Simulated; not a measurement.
# Al2C: from a guess to a relaxed structure, part 2 of 2

Aim: relax a trial structure of Al2C and see where it ends.

DFT PBE, scalar-relativistic, plane waves, PAW.

## Step 5: Relaxation on the finer mesh

The end of the coarse run is made exact in the group found at a tolerance of 0.06 Å and reduced to its primitive cell.

input.yaml reads:

```yaml
crystal:
  lattice:
    - [0.0, 2.8428642521, 2.8428642521]
    - [2.8428642521, 0.0, 2.8428642521]
    - [2.8428642521, 2.8428642521, 0.0]
  atoms:
    - { symbol: Al, position: [0.75, 0.75, 0.75] }
    - { symbol: Al, position: [0.0, 0.0, 0.0] }
    - { symbol: C, position: [0.5, 0.5, 0.5] }
basis:
  ecutwfc: 420
kpoints:
  mp_grid: { grid: [12, 12, 12] }
hamiltonian:
  xc: pbe
scf:
  occupations: { method: gaussian, width: 0.02 }
output:
  forces: true
  stress: true
  eigenvalues: true
  write_density: true
  write_potential: true
  elf: true
  volumetric_format: npy
relax:
  adjacent_minimum: "off"
  f_tol: 0.01
  max_steps: 80
  cell: { stress_tol: 0.05 }
```

Command:

```bash
$ dft run input.yaml --threads 1 --pin off --max-ram 2560MiB --backend cpu --events-out ev --progress --plain --runs-dir out
```

Log:

```text
Warning: RAYON_NUM_THREADS=1 ignored (pool sized by the plan → 1); use --threads N
Engine: dft, x86_64-unknown-linux-gnu
Pseudopotentials: kind: paw
Pseudopotential: Al, paw, valence charge 3, recommended cutoff 420 eV (normal), Al.paw
Pseudopotential: C, paw, valence charge 4, recommended cutoff 420 eV (normal), C.paw
Functional definition: PBE
  parameter kappa = 0.804
  parameter beta = 0.06672455060314922
  exchange = pbe_x(kappa = kappa, mu = beta*pi^2/3)
  correlation = pbe_c(beta = beta)
Crystal: 3 atoms, lattice volume = 45.951 Å³
Basis set: ecut = 420 eV, 893 PW (Γ), exchange–correlation on 54×54×54 points (8 copies of the dense FFT grid, shifted against one another)
Bands: 9, of which v1, the nominal top of the filled ones, is band 5 counted from 1 (4 counted from 0)
Symmetry: 24 space group operations
Space group: F-43m (ITA 216), of the structure as read, at distance tolerance 3.6e-5 Å
k-points: 72 of 1728 (time reversal used)
Non-local potential: Al, projectors of the file, l = 0: 2, l = 1: 2, l = 2: 1
Non-local potential: C, projectors of the file, l = 0: 2, l = 1: 2, l = 2: 1
PAW form: soft (Blöchl's): semilocal exchange-correlation on the pseudo side does not see the compensation charge
PAW one-centre angular grid: Al, 110 points (default); XC on 64 Gauss nodes
PAW one-centre angular grid: C, 110 points (default); XC on 64 Gauss nodes
Initial density: superposition of atomic densities (neutral atoms: chi_scale 0, normalization atom), corrected by the library's trained network
Initial wavefunctions: pseudopotential atomic-orbital guess
Functional: x = pbe(κ = 0.804, μ = 0.2195149727645171), c = pbe(β = 0.06672455060314922)
SCF iter   1: F=—  HF=-1321.596293 eV  |F-HF|=—  |Δ(HF+E_count)|=         —  Δρ=3.41e-3  dr2=1.05e-2  ethr=1.77e-3  ⟨swp⟩=6.3  Hψ=5117  notcnv=0
preconditioner: auto → none  [insulator: Δε(μ)=0.122 eV  Ē_g=7.794 eV  σ=0.020 eV  W_gap=1.00  n_scr=8 (ndim 8)  ℏωp=17.3 eV  f_vac=0.000  D(μ)=0.00/eV (n_scr^D=0)  ε∞_Penn≈5.9]
SCF iter   2: F=—  HF=-1321.594154 eV  |F-HF|=—  |Δ(HF+E_count)|=   2.14e-3  Δρ=1.53e-3  dr2=1.97e-3  ethr=1.05e-4  ⟨swp⟩=1.4  Hψ=1263  notcnv=0
SCF iter   3: F=—  HF=-1321.593773 eV  |F-HF|=—  |Δ(HF+E_count)|=   3.81e-4  Δρ=1.24e-4  dr2=3.98e-6  ethr=1.97e-5  ⟨swp⟩=2.9  Hψ=1069  notcnv=0
SCF iter   4: F=—  HF=-1321.593762 eV  |F-HF|=—  |Δ(HF+E_count)|=   1.07e-5  Δρ=2.35e-5  dr2=2.56e-7  ethr=3.98e-8  ⟨swp⟩=2.0  Hψ=1008  notcnv=0
iter 5 did not close the SCF: its close was put off for the readings that it lacked (scf_convergence_deferred on its scf_iter line)
SCF iter   5: F=-1321.593762 eV  HF=-1321.593762 eV  |F-HF|=3.86e-10  |Δ(HF+E_count)|=   4.17e-8  Δρ=3.31e-6  dr2=4.50e-9  ethr=2.56e-9  ⟨swp⟩=2.1  Hψ=969  notcnv=0
SCF iter   6: F=-1321.593762 eV  HF=-1321.593762 eV  |F-HF|=1.86e-11  |Δ(HF+E_count)|=   1.69e-9  Δρ=2.96e-7  dr2=5.51e-11  ethr=4.50e-11  ⟨swp⟩=4.8  Hψ=3105  notcnv=0
SCF 1 converged in 6 iterations: F = -1321.593762 eV  dr2 = 5.51e-11
relax step   1: F+E_penalty+E_count = -1321.59376196 eV  Δ(F+E_penalty+E_count) = +0.000e0 eV  max|allowed force component| = 3.793e-16 eV/Å  Δτ_max = 0.0000 Å  P = +0.614 GPa  Ω = 45.951 Å³  (6 SCF iters, dr2 threshold 1.00e-7 eV, accepted)
Crystal: 3 atoms, lattice volume = 46.206 Å³
Initial density: handed on by an earlier stage of this run
Initial wavefunctions: those handed on with the density
iter 1 solved again at ethr=7.26e-7 eV; its pass at ethr=3.10e-3 eV (dr2=7.26e-5 eV) is discarded
SCF iter   1: F=—  HF=-1321.594219 eV  |F-HF|=—  |Δ(HF+E_count)|=         —  Δρ=3.01e-4  dr2=7.25e-5  ethr=7.26e-7  ⟨swp⟩=2.1  Hψ=5204  notcnv=0
preconditioner: auto → none  [insulator: Δε(μ)=0.146 eV  Ē_g=7.776 eV  σ=0.020 eV  W_gap=1.00  n_scr=8 (ndim 8)  ℏωp=17.3 eV  f_vac=0.000  D(μ)=0.00/eV (n_scr^D=0)  ε∞_Penn≈5.9]
SCF iter   2: F=—  HF=-1321.594187 eV  |F-HF|=—  |Δ(HF+E_count)|=   3.21e-5  Δρ=1.10e-4  dr2=9.64e-6  ethr=7.25e-7  ⟨swp⟩=1.2  Hψ=692  notcnv=0
iter 3 did not close the SCF: its close was put off for the readings that it lacked (scf_convergence_deferred on its scf_iter line)
SCF iter   3: F=-1321.594185 eV  HF=-1321.594185 eV  |F-HF|=1.77e-8  |Δ(HF+E_count)|=   1.89e-6  Δρ=1.16e-5  dr2=5.76e-8  ethr=9.64e-8  ⟨swp⟩=2.2  Hψ=951  notcnv=0
iter 4 did not close the SCF: its close was put off for the readings that it lacked (scf_convergence_deferred on its scf_iter line)
SCF iter   4: F=-1321.594185 eV  HF=-1321.594185 eV  |F-HF|=8.19e-11  |Δ(HF+E_count)|=   2.69e-8  Δρ=1.14e-6  dr2=8.14e-10  ethr=5.76e-10  ⟨swp⟩=2.5  Hψ=967  notcnv=0
iter 5 did not close the SCF: its close was put off for the readings that it lacked (scf_convergence_deferred on its scf_iter line)
SCF iter   5: F=-1321.594185 eV  HF=-1321.594185 eV  |F-HF|=2.21e-11  |Δ(HF+E_count)|=  3.45e-10  Δρ=1.75e-7  dr2=1.12e-11  ethr=8.14e-12  ⟨swp⟩=2.5  Hψ=1014  notcnv=0
SCF iter   6: F=-1321.594185 eV  HF=-1321.594185 eV  |F-HF|=2.27e-13  |Δ(HF+E_count)|=  2.68e-11  Δρ=2.12e-8  dr2=3.21e-13  ethr=1.00e-12  ⟨swp⟩=3.8  Hψ=2707  notcnv=0
SCF 2 converged in 6 iterations: F = -1321.594185 eV  dr2 = 3.21e-13
relax step   2: F+E_penalty+E_count = -1321.59418531 eV  Δ(F+E_penalty+E_count) = -4.234e-4 eV  max|allowed force component| = 4.202e-16 eV/Å  Δτ_max = 0.0000 Å  P = +0.161 GPa  Ω = 46.206 Å³  energy of the carried Pulay correction = -1.901e-4 eV  (6 SCF iters, dr2 threshold 3.00e-7 eV, accepted)
Crystal: 3 atoms, lattice volume = 46.297 Å³
iter 1 solved again at ethr=9.29e-8 eV; its pass at ethr=3.10e-3 eV (dr2=9.29e-6 eV) is discarded
SCF iter   1: F=—  HF=-1321.594184 eV  |F-HF|=—  |Δ(HF+E_count)|=         —  Δρ=1.07e-4  dr2=9.26e-6  ethr=9.29e-8  ⟨swp⟩=2.1  Hψ=5193  notcnv=0
preconditioner: auto → none  [insulator: Δε(μ)=0.147 eV  Ē_g=7.767 eV  σ=0.020 eV  W_gap=1.00  n_scr=8 (ndim 8)  ℏωp=17.3 eV  f_vac=0.000  D(μ)=0.00/eV (n_scr^D=0)  ε∞_Penn≈5.9]
SCF iter   2: F=—  HF=-1321.594164 eV  |F-HF|=—  |Δ(HF+E_count)|=   2.03e-5  Δρ=3.89e-5  dr2=1.21e-6  ethr=9.26e-8  ⟨swp⟩=1.2  Hψ=704  notcnv=0
iter 3 did not close the SCF: its close was put off for the readings that it lacked (scf_convergence_deferred on its scf_iter line)
SCF iter   3: F=-1321.594164 eV  HF=-1321.594164 eV  |F-HF|=2.41e-9  |Δ(HF+E_count)|=   2.36e-7  Δρ=4.16e-6  dr2=7.35e-9  ethr=1.21e-8  ⟨swp⟩=2.2  Hψ=949  notcnv=0
iter 4 did not close the SCF: its close was put off for the readings that it lacked (scf_convergence_deferred on its scf_iter line)
SCF iter   4: F=-1321.594164 eV  HF=-1321.594164 eV  |F-HF|=3.41e-11  |Δ(HF+E_count)|=   3.46e-9  Δρ=4.16e-7  dr2=1.21e-10  ethr=7.35e-11  ⟨swp⟩=2.5  Hψ=976  notcnv=0
iter 5 did not close the SCF: its close was put off for the readings that it lacked (scf_convergence_deferred on its scf_iter line)
SCF iter   5: F=-1321.594164 eV  HF=-1321.594164 eV  |F-HF|=9.09e-13  |Δ(HF+E_count)|=  3.21e-11  Δρ=4.64e-8  dr2=1.29e-12  ethr=1.21e-12  ⟨swp⟩=2.5  Hψ=994  notcnv=0
SCF iter   6: F=-1321.594164 eV  HF=-1321.594164 eV  |F-HF|=4.55e-13  |Δ(HF+E_count)|=  9.09e-13  Δρ=1.15e-8  dr2=6.02e-14  ethr=1.00e-12  ⟨swp⟩=3.9  Hψ=2473  notcnv=0
SCF 3 converged in 6 iterations: F = -1321.594164 eV  dr2 = 6.02e-14
relax step   3: F+E_penalty+E_count = -1321.59416363 eV  Δ(F+E_penalty+E_count) = +2.168e-5 eV  max|allowed force component| = 3.878e-16 eV/Å  Δτ_max = 0.0000 Å  P = +0.002 GPa  Ω = 46.297 Å³  energy of the carried Pulay correction = -2.581e-4 eV  (6 SCF iters, accepted)
Initial wavefunctions: pseudopotential atomic-orbital guess (no wavefunctions were taken with the density)
iter 1 solved again at ethr=3.53e-8 eV; its pass at ethr=3.10e-3 eV (dr2=3.53e-6 eV) is discarded
SCF iter   1: F=—  HF=-1321.594412 eV  |F-HF|=—  |Δ(HF+E_count)|=         —  Δρ=1.40e-5  dr2=1.76e-8  ethr=3.53e-8  ⟨swp⟩=3.0  Hψ=7107  notcnv=0
preconditioner: auto → none  [insulator: Δε(μ)=0.148 eV  Ē_g=7.767 eV  σ=0.020 eV  W_gap=1.00  n_scr=8 (ndim 8)  ℏωp=17.3 eV  f_vac=0.000  D(μ)=0.00/eV (n_scr^D=0)  ε∞_Penn≈5.9]
SCF iter   2: F=—  HF=-1321.594395 eV  |F-HF|=—  |Δ(HF+E_count)|=   1.77e-5  Δρ=7.05e-6  dr2=4.28e-9  ethr=1.76e-10  ⟨swp⟩=2.0  Hψ=1008  notcnv=0
SCF iter   3: F=—  HF=-1321.594395 eV  |F-HF|=—  |Δ(HF+E_count)|=   1.79e-8  Δρ=1.23e-6  dr2=2.13e-10  ethr=4.28e-11  ⟨swp⟩=2.0  Hψ=1007  notcnv=0
SCF iter   4: F=—  HF=-1321.594395 eV  |F-HF|=—  |Δ(HF+E_count)|=  5.28e-10  Δρ=3.53e-7  dr2=3.37e-11  ethr=2.13e-12  ⟨swp⟩=2.1  Hψ=1009  notcnv=0
iter 5 did not close the SCF: its close was put off for the readings that it lacked (scf_convergence_deferred on its scf_iter line)
SCF iter   5: F=-1321.594395 eV  HF=-1321.594395 eV  |F-HF|=0.00e0  |Δ(HF+E_count)|=  3.21e-11  Δρ=2.08e-8  dr2=7.02e-14  ethr=1.00e-12  ⟨swp⟩=2.0  Hψ=921  notcnv=0
SCF iter   6: F=-1321.594395 eV  HF=-1321.594395 eV  |F-HF|=0.00e0  |Δ(HF+E_count)|=    0.00e0  Δρ=2.31e-9  dr2=7.30e-16  ethr=1.00e-12  ⟨swp⟩=3.0  Hψ=2139  notcnv=0
SCF 4 converged in 6 iterations: F = -1321.594395 eV  dr2 = 7.30e-16
relax step   4: F+E_penalty+E_count = -1321.59439459 eV  Δ(F+E_penalty+E_count) = -2.310e-4 eV  max|allowed force component| = 3.762e-16 eV/Å  Δτ_max = 0.0000 Å  P = +0.010 GPa  Ω = 46.297 Å³  stress off target by 1.03e-2 GPa  SCF on the basis re-selected at this cell (its energy is not comparable with the rows above)  (6 SCF iters)
basis re-selected at this cell: Δ(F+E_penalty+E_count) = -2.310e-4 eV, ΔP = +0.009 GPa vs the last step (what re-selecting the basis moved, of the pressure what is left beyond the Pulay correction that the steps carried, after the strain that the cell walked since its last selection, with what the two solves' SCF thresholds leave and, on support functions, any second-order correction that the steps lacked; it is no measure of the basis error at this ecutwfc). This SCF's stress stands 1.03e-2 GPa from its target on what of the cell is left free (relax.cell.stress_tol is 5.00e-2 GPa) and its largest allowed force component is 3.76e-16 eV/Å (relax.f_tol is 1.00e-2 eV/Å): within both
SCF converged after 6 iterations
Free energy (F): -1321.594395 eV
Harris-Foulkes:  -1321.594395 eV  (|F-HF|=0.00e0)
Internal energy: -1321.594395 eV  (E = F + TS)
E sigma→0 (E₀):  -1321.594395 eV
Fermi energy:    6.602004 eV
--- Per-component energies (eV) ---
  E_band       = 15.109558
  E_kinetic    = 121.795872
  E_local      = -96.720742  (includes V_loc(G=0)·N_el)
  E_nonlocal   = 50.083766
  E_hartree    = 32.535795
  E_xc         = -124.176234
  E_vxc        = -112.878818  (∫ρ·V_xc dr)
  E_paw        = -1032.627903  (= ΣΔE_a)
  E_vpaw       = -12.242109  (= ΣTr[D̂ρ^β])
  E_aug_tail   = -0.000001  (compensation charges beyond the density's cutoff)
  E_ewald      = -272.484948
  E_smearing   = -0.000000  (= −TS)
  E_closure    = 0.000000  (closes the sum)
  Σ components = -1321.594395   (vs F -1321.594395, Δ=0.00e0)
--- Forces (eV/Å), atoms counted from 1 ---
  atom   1  Al     0.00000000     0.00000000    -0.00000000
  atom   2  Al     0.00000000     0.00000000     0.00000000
  atom   3  C     -0.00000000    -0.00000000    -0.00000000
  max |Σ_I F_I| component: 2.59e-16 eV/Å
--- Stress (GPa, compression-positive) ---
        0.010264      -0.000000      -0.000000
       -0.000000       0.010264       0.000000
       -0.000000      -0.000000       0.010264
  P = ⅓ Tr σ = 0.0103 GPa (0.103 kbar)
--- Band table (eV; the first three rows and the last of 72) ---
  k-point 0: bands = ["-5.7283", "3.2115", "5.0148", "5.0148", "5.0148", "8.2380", "8.2380", "8.2380", "11.9276"]
  k-point 1: bands = ["-5.6528", "2.8063", "4.9648", "4.9648", "5.1645", "8.1991", "8.2560", "8.2560", "11.6235"]
  k-point 2: bands = ["-5.4300", "1.9289", "4.8459", "4.8459", "5.2952", "8.2023", "8.2023", "8.2249", "11.4414"]
  k-point 71: bands = ["-3.2932", "0.1403", "0.7338", "1.9162", "6.5298", "7.2900", "9.2311", "10.7230", "11.0617"]
--- Relaxed structure (3 steps of the walk, 3 accepted, 1 SCFs on fresh bases) ---
  F+E_penalty+E_count = -1321.59439459 eV   max|allowed force component| = 3.762e-16 eV/Å   (the final SCF, on the basis selected at the relaxed cell)
  cell:  # Å, volume = 46.2967 Å³
    - [5.286448484129176e-33, 2.8499689445001173, 2.8499689445001173]
    - [2.8499689445001173, 4.573096399523793e-33, 2.8499689445001173]
    - [2.8499689445001173, 2.8499689445001173, 4.178205066974384e-33]
  atoms:
    - { symbol: Al, position: [0.7500000000000001, 0.7500000000000001, 0.7500000000000001] }
    - { symbol: Al, position: [-1.817853952618944e-33, 1.3172854729122783e-33, -2.785117857014531e-34] }
    - { symbol: C, position: [0.5, 0.5, 0.5] }
```

Run time: 23 s. Hardware: 1 thread of Intel Xeon at 2.70GHz, shared host; peak memory 0.37 GiB.

The steps of the relaxation:

```csv
step,E - E(step 1) (eV/cell),largest force component (eV/Å),pressure (GPa),volume (Å³)
1,0.0000,0.0000,0.61,45.95
2,-0.0004,0.0000,0.16,46.21
3,-0.0004,0.0000,0.00,46.30
4,-0.0006,0.0000,0.01,46.30
```

Step 1 is the start. Step 4 repeats the geometry before it on a plane-wave basis chosen anew for that cell, so its energy need not be comparable with the rows above.

Lengths and angles in the start's conventional setting:

|  | before | after | change |
| --- | --- | --- | --- |
| a (Å) | 5.686 | 5.700 | +0.2 % |
| b (Å) | 5.686 | 5.700 | +0.2 % |
| c (Å) | 5.686 | 5.700 | +0.2 % |
| volume (Å³/atom) | 15.32 | 15.43 | +0.8 % |
| shortest distance (Å) | 2.462 | 2.468 | +0.2 % |
| space group (0.01 Å) | F-43m | F-43m | same |

Forces and stress were held to the start's 24 operations: a distortion of lower symmetry was not tested.

The maps below are laid out on this run's own conventional cell (a, b, c = 5.700, 5.700, 5.700 Å).

Density in a lattice plane of the grid's cell (edges 5.70 and 5.70 Å, at 0.000 of the third edge), which holds Al and C.

Ten even steps from ' ' (0.07 e/Å³) to '@' (1.51 e/Å³):
```
              ....==##@@@@@@##==....            
                ..::==**##**==::..              
                  ..::::--::::..                
                      ......                    
                                                
....                                          ..
--::::..                                  ..::::
##**==::..                              ..::==**
@@@@##==....                          ....==##@@
@@@@%%==::..                          ..::==%%@@
@@@@##==....                          ....==##@@
##**==::..                              ..::==**
--::::..                                  ..::::
....                                          ..
                                                
                      ......                    
                  ..::::--::::..                
                ..::==**##**==::..              
              ....==##@@@@@@##==....            
              ..::==%%@@@@@@%%==::..            
```
Columns run along the first of these edges and rows up along the second, over one cell in 24 and 20 even steps from the bottom left corner. Atoms in the plane (fractional): Al at (0.00, 0.00), Al at (0.50, 0.50), C at (0.00, 0.50), C at (0.50, 0.00).

ELF in the same plane.

Ten even steps from '0' (0.03) to '9' (0.81):
```
212686558996469985568621
125786446999999964468752
678875434689998643457887
776654333455655433345667
554433333445554433333445
655433345667776654333455
998643457887678875434689
999964468752125886446999
469985568621312686558996
038985567414541476558983
469985568621212686558996
999964468752125786446999
998643457887678875434689
655433345667776654333455
554433333445554433333445
776654333455655433345667
678875434689998643457887
125886446999999964468752
312686558996469985568621
541476558983038985567414
```
Columns run along the first of these edges and rows up along the second, over one cell in 24 and 20 even steps from the bottom left corner. Atoms in the plane (fractional): Al at (0.00, 0.00), Al at (0.50, 0.50), C at (0.00, 0.50), C at (0.50, 0.00).

Both are smooth fields of the valence electrons: close to the nuclei they are not physical.

Maxima of ELF outside the ion cores: 0.85 on the Al–Al line, 1.0 Å from Al; 0.84 in the shell around C, 0.7 Å from C.

## Step 6: Variant: ecutwfc 250 eV, xc pbesol

input.yaml reads:

```yaml
crystal:
  lattice:
    - [0.0, 2.8499689445, 2.8499689445]
    - [2.8499689445, 0.0, 2.8499689445]
    - [2.8499689445, 2.8499689445, 0.0]
  atoms:
    - { symbol: Al, position: [0.75, 0.75, 0.75] }
    - { symbol: Al, position: [0.0, 0.0, 0.0] }
    - { symbol: C, position: [0.5, 0.5, 0.5] }
basis:
  ecutwfc: "250 eV"
kpoints:
  mp_grid: { grid: [12, 12, 12] }
hamiltonian:
  xc: pbesol
scf:
  occupations: { method: gaussian, width: 0.02 }
output:
  forces: true
  eigenvalues: true
  stress: true
```

Command:

```bash
$ dft run input.yaml --threads 1 --pin off --max-ram 2560MiB --backend cpu --events-out ev --progress --plain --runs-dir out
```

Log, shortened:

```text
Warning: basis.ecutwfc = 250 eV is below the records' recommended 420 eV, and the density's cutoff is lower with it unless basis.ecutrho_ratio is high enough to keep the records' density cutoff: compare with a run at a higher cutoff
Warning: RAYON_NUM_THREADS=1 ignored (pool sized by the plan → 1); use --threads N
[...]
[... 3 set-up lines as earlier in the session ...]
Functional definition: PBEsol
[...]
Crystal: 3 atoms, lattice volume = 46.297 Å³
Basis set: ecut = 250 eV, 411 PW (Γ), exchange–correlation on 48×48×48 points (8 copies of the dense FFT grid, shifted against one another)
Bands: 9, of which v1, the nominal top of the filled ones, is band 5 counted from 1 (4 counted from 0)
[... 2 set-up lines as earlier in the session ...]
k-points: 72 of 1728 (time reversal used)
[...]
SCF iter   1: F=—  HF=-1290.784072 eV  |F-HF|=—  |Δ(HF+E_count)|=         —  Δρ=1.58e-2  dr2=1.40e-1  ethr=1.77e-3  ⟨swp⟩=6.2  Hψ=5023  notcnv=0
[...]
SCF iter   6: F=-1290.756561 eV  HF=-1290.756561 eV  |F-HF|=7.59e-11  |Δ(HF+E_count)|=   1.02e-8  Δρ=5.55e-7  dr2=1.51e-10  ethr=1.20e-10  ⟨swp⟩=1.1  Hψ=1959  notcnv=0
[...]
SCF converged after 6 iterations
Free energy (F): -1290.756561 eV
[...]
E sigma→0 (E₀):  -1290.756561 eV
Entropy (-TS):   -0.000000 eV (-0.000 meV/atom)
Fermi energy:    6.603220 eV
[...]
--- Forces (eV/Å), atoms counted from 1 ---
  atom   1  Al     0.00000000    -0.00000000    -0.00000000
  atom   2  Al    -0.00000000     0.00000000    -0.00000000
  atom   3  C     -0.00000000    -0.00000000    -0.00000000
[...]
--- Stress (GPa, compression-positive) ---
       -1.174539       0.000000      -0.000000
        0.000000      -1.174539       0.000000
       -0.000000       0.000000      -1.174539
  P = ⅓ Tr σ = -1.1745 GPa (-11.745 kbar)
--- Band table (eV; the first three rows and the last of 72) ---
  k-point 0: bands = ["-5.8260", "3.1379", "5.0336", "5.0336", "5.0336", "8.2485", "8.2485", "8.2485", "11.9250"]
[...]
```

Run time: 3 s. Hardware: 1 thread of Intel Xeon at 2.70GHz, shared host; peak memory 0.3 GiB.

```csv
run,ending,energy change,pressure (GPa),gap (eV),force (eV/Å),cycles,time
step 5,converged,-,0.0,0.15,0.00,-,23 s
variant,converged,not comparable,-1.2,0.12,0.00,6,3 s
```

A change of functional puts the total energy on another scale; the pressure goes from 0.0 to -1.2 GPa and the gap on the mesh goes from 0.15 to 0.12 eV. The cutoff changed too. The cutoff is under what these potentials recommend, as the log warns, so basis error is mixed in.

## Step 7: Summary of results

The summary covers parts 1 to 2. Changes of volume or cell count from the first structure of part 1.

| quantity | value |
| --- | --- |
| symmetry at the end (tolerance 0.02 Å) | space group F-43m (No. 216) |
| conventional cell | a = 5.700 Å, b = 5.700 Å, c = 5.700 Å, α = 90.00°, β = 90.00°, γ = 90.00° |
| volume | 15.43 Å³/atom |
| energy over the elements | +1.45 eV/atom |
| gap on the mesh | 0.15 eV |

The space group F-43m (No. 216) is kept, and the volume per atom grows by 67.0 % from the first guess. The formation energy is positive, so the separate elements lie lower. No finished test with a distortion of lower symmetry is shown, so the end may be a saddle point. Other magnetic orders were not searched.
